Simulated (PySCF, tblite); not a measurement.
# C5H7BBrCl: geometry, infrared bands and NMR shifts

Wanted: the infrared bands and NMR shifts of C5H7BBrCl (`ClCCCC#CBBr`), by calculation.

Computed with tblite 0.8.0 and PySCF 2.14.0, with density-fitted response routines of our own, on a single molecule in the gas phase. Atoms are numbered from 0 throughout.

## (1) The starting structure

15 atoms, charge 0, multiplicity 1; geometry from: force field or distance geometry start.

Bonds of the start (Å): Cl0–C1 1.79, C1–C2 1.50, C2–C3 1.48, C3–C4 1.46, C4–C5 1.21, C5–B6 1.55, B6–Br7 2.03, C1–H8 1.11, C1–H9 1.12, C2–H10 1.10, C2–H11 1.14, C3–H12 1.12, C3–H13 1.12, B6–H14 1.19.

## (2) Relaxing the molecule with GFN2-xTB

The job: settings as JSON, then the geometry in Å.

```
{"job": {"kind": "relax", "xc": "GFN2-xTB", "basis": "xTB"}, "charge": 0, "multiplicity": 1}
Cl    -2.051500    -0.878500     1.618400
C     -1.782700     0.513900     0.530400
C     -1.547800    -0.057800    -0.834600
C     -0.390300    -0.974600    -0.938800
C      0.866200    -0.332900    -0.556700
C      1.908500     0.205000    -0.273600
B      3.246500     0.900800     0.095000
Br     4.640000    -0.036900     1.232500
H     -0.956100     1.152200     0.909400
H     -2.719400     1.132200     0.459800
H     -1.493900     0.693900    -1.637100
H     -2.477200    -0.675200    -1.067100
H     -0.602900    -1.871900    -0.298600
H     -0.347800    -1.346500    -1.997100
H      3.704000     1.584100    -0.769600
```

Run with:

```sh
OMP_NUM_THREADS=1 python probes_run.py task.json out
```

The driver reads the jobs from task.json and runs them one after another.

**Question.** This job is followed by: GFN2-xTB harmonic vibrations, gas phase; GIAO PBE0/pcSseg-1 NMR shielding, non-relativistic, gas phase. Predict these results of the whole session: strongest single infrared mode (GFN2-xTB); zero-point energy (GFN2-xTB); 13C shifts against TMS (PBE0/pcSseg-1); 1H shifts against TMS (PBE0/pcSseg-1, means over atoms taken as alike); 35Cl shifts against HCl (PBE0/pcSseg-1); 11B shifts against BF3·OEt2 (PBE0/pcSseg-1); 79Br shifts against HBr (PBE0/pcSseg-1).

The runs gave:

```
                                                              quantity                               value
                             strongest single infrared mode (GFN2-xTB)               2293 cm⁻¹, 386 km/mol
                                          zero-point energy (GFN2-xTB)                       66.8 kcal/mol
                                13C shifts against TMS (PBE0/pcSseg-1)  145.0, 100.4, 49.1, 35.6, 19.9 ppm
1H shifts against TMS (PBE0/pcSseg-1, means over atoms taken as alike)          6.60, 3.94, 3.09, 1.80 ppm
                               35Cl shifts against HCl (PBE0/pcSseg-1)                              70 ppm
                           11B shifts against BF3·OEt2 (PBE0/pcSseg-1)                            57.9 ppm
                               79Br shifts against HBr (PBE0/pcSseg-1)                             629 ppm
```

In words: Over 132 steps the energy fell by 0.742 eV; of the close pairs, B6–Br7 changed most, 2.029 to 1.874 Å. No mode is imaginary among the 39: a minimum at this level. The strongest single mode, at 2293 cm⁻¹, moves mainly C4 and C5. GFN2-xTB is a fitted tight-binding method: band positions and strengths are rough. Its intensities can rank the bands wrongly. At PBE0/pcSseg-1: Shielding is most anisotropic at Br7 (span 1684 ppm, paramagnetic term -1129 ppm). Spin-orbit coupling is left out, which matters for shieldings and couplings at and beside the heavy atoms.

Wall times with 15 atoms in the input: PBE0/pcSseg-1 NMR shielding in PySCF, 39 s, on one thread of Arm Neoverse V1. The times give a sense of scale. The hosts were shared, so the times are rough.
